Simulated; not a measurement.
# SnTeO6: a trial structure relaxed

Aim: relax a trial structure of SnTeO6 and see where it ends.

Computed with an electronic-structure code (DFT PBE, scalar-relativistic, plane waves, PAW, unless a step's input says otherwise).

1 further run of the same task is left out (it didn't finish).

**1. The structure to begin with**

Symmetry: P-6m2, No. 187, hexagonal system. Conventional cell: a = 5.464 Å, b = 5.464 Å, c = 5.319 Å, α = 90.00°, β = 90.00°, γ = 120.00°. Around Sn (site symmetry -6m2) lie 6 O at 2.40 Å. Around Te (site symmetry -6m2) lie 6 O at 1.73 Å. O (site symmetry m) has 1 Te at 1.73 Å and 3 O at 2.18 to 2.37 Å and 1 Sn at 2.40 Å as nearest neighbours.

Structure file:

```xyz
8
Lattice="5.4638 0.0000 0.0000 -2.7319 4.7318 0.0000 0.0000 0.0000 5.3194" Properties=species:S:1:pos:R:3 pbc="T T T"
Sn    0.0000    3.1545    2.6597
Te    2.7319    1.5773    0.0000
O     3.8215    2.2063    1.1859
O     1.6424    2.2063    1.1859
O     2.7319    0.3192    1.1859
O     3.8215    2.2063    4.1335
O     1.6424    2.2063    4.1335
O     2.7319    0.3192    4.1335
```

The cell is invented: 6-connected net, bridging atoms on its edges, bridges bent (P-6m2, No. 187). The dimensions are guesses.

**2. Probe: one point on a coarse mesh**

input.yaml reads:

```yaml
crystal:
  lattice:
    - [5.46382899, 0.0, 0.0]
    - [-2.73191449, 4.73181471, 0.0]
    - [0.0, 0.0, 5.31940633]
  atoms:
    - { symbol: Sn, position: [0.33333333, 0.66666667, 0.5] }
    - { symbol: Te, position: [0.66666667, 0.33333333, 0.0] }
    - { symbol: O, position: [0.93255061, 0.4662753, 0.22294659] }
    - { symbol: O, position: [0.5337247, 0.4662753, 0.22294659] }
    - { symbol: O, position: [0.5337247, 0.06744939, 0.22294659] }
    - { symbol: O, position: [0.93255061, 0.4662753, 0.77705341] }
    - { symbol: O, position: [0.5337247, 0.4662753, 0.77705341] }
    - { symbol: O, position: [0.5337247, 0.06744939, 0.77705341] }
basis:
  ecutwfc: 420
kpoints:
  mp_grid: { grid: [6, 6, 4] }
hamiltonian:
  xc: pbe
scf:
  occupations: { method: gaussian, width: 0.1 }
  lower_state_search: "off"
output:
  forces: true
  stress: true
  eigenvalues: true
```

Launch:

```bash
$ dft run input.yaml --threads 1 --pin off --max-ram 2560MiB --backend cpu --events-out ev --progress --plain --runs-dir out
```

Log (excerpt; [...] marks lines left out):

```text
Warning: RAYON_NUM_THREADS=1 ignored (pool sized by the plan → 1); use --threads N
[...]
Pseudopotentials: kind: paw
Pseudopotential: Sn, paw, valence charge 14, recommended cutoff 420 eV (normal), Sn.paw
Pseudopotential: Te, paw, valence charge 16, recommended cutoff 420 eV (normal), Te.paw
Pseudopotential: O, paw, valence charge 6, recommended cutoff 420 eV (normal), O.paw
Functional definition: PBE
[...]
Crystal: 8 atoms, lattice volume = 137.527 Å³
Basis set: ecut = 420 eV, 2651 PW (Γ), exchange–correlation on 80×80×72 points (8 copies of the dense FFT grid, shifted against one another)
Bands: 41, of which v1, the nominal top of the filled ones, is band 33 counted from 1 (32 counted from 0)
Symmetry: 12 space group operations
[...]
Entropy (-TS):   -0.044436 eV (-5.554 meV/atom)
Fermi energy:    3.666722 eV
[...]
--- Forces (eV/Å), atoms counted from 1 ---
  atom   1  Sn     0.00000000    -0.00000000     0.00000000
  atom   2  Te     0.00000000    -0.00000000     0.00000000
  atom   3  O      7.12130491     4.11148730     5.47801129
  atom   4  O     -7.12130491     4.11148731     5.47801129
  atom   5  O     -0.00000000    -8.22297462     5.47801129
  atom   6  O      7.12130491     4.11148730    -5.47801129
  atom   7  O     -7.12130491     4.11148731    -5.47801129
  atom   8  O     -0.00000000    -8.22297462    -5.47801129
[...]
--- Stress (GPa, compression-positive) ---
       26.541727       0.000000       0.000000
        0.000000      26.541727       0.000000
        0.000000       0.000000      30.303345
  P = ⅓ Tr σ = 27.7956 GPa (277.956 kbar)
--- Band table (eV; the first three rows and the last of 21) ---
[...]
```

It took 11 s on 1 thread of Arm Neoverse V1, shared host; peak memory 0.39 GiB.

Read-out: pressure 27.8 GPa, largest force 9.88 eV/Å, gap on this mesh none (metal). A cheap, loose relaxation comes first.

(Continued in part 2 of 3.)
